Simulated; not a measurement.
# LaSCl: the cost of one run

Method: DFT PBE+D3(BJ), scalar-relativistic, plane waves, PAW.

1 further run of the same task is left out (it didn't finish).

## (1) The system as given

Symmetry: P3m1, No. 156, trigonal system. The conventional cell has a = 3.981 Å, b = 3.981 Å, c = 32.000 Å, α = 90.00°, β = 90.00°, γ = 120.00°. Around La (site symmetry 3m) lie 3 S at 2.94 Å and 3 Cl at 2.94 Å. S (site symmetry 3m) has 3 La at 2.94 Å as nearest neighbours. Cl (site symmetry 3m) is surrounded by 3 La at 2.94 Å.

Structure file:

```xyz
3
Lattice="3.9808 0.0000 0.0000 -1.9904 3.4474 0.0000 0.0000 0.0000 32.0000" Properties=species:S:1:pos:R:3 pbc="T T T"
La    0.0000    0.0000   16.0000
S     0.0000    2.2983   17.8309
Cl    0.0000    2.2983   14.1691
```

## (2) A first look at the start

Along c the cell is not periodic, so the sheet has no images above or below.

input.yaml reads:

```yaml
crystal:
  lattice:
    - [3.98076624, 0.0, 0.0]
    - [-1.99038312, 3.4474446904, 0.0]
    - [0.0, 0.0, 32.0]
  atoms:
    - { symbol: La, position: [0.0, 0.0, 0.5] }
    - { symbol: S, position: [0.3333333333, 0.6666666667, 0.5572145391] }
    - { symbol: Cl, position: [0.3333333333, 0.6666666667, 0.4427854609] }
  periodic: [true, true, false]
basis:
  ecutwfc: 420
kpoints:
  mp_grid: { grid: [6, 6, 1] }
hamiltonian:
  xc: pbe
  dispersion: d3bj
scf:
  occupations: { method: gaussian, width: 0.1 }
output:
  forces: true
  stress: true
  eigenvalues: true
```

Launch:

```bash
$ dft run input.yaml --threads 2 --pin off --max-ram 5632MiB --backend cpu --events-out ev --progress --plain --runs-dir out
```

What time and memory should one allow on 2 threads of Arm Neoverse V1, shared host?

About 3.5 s, with a peak of 0.52 GiB.
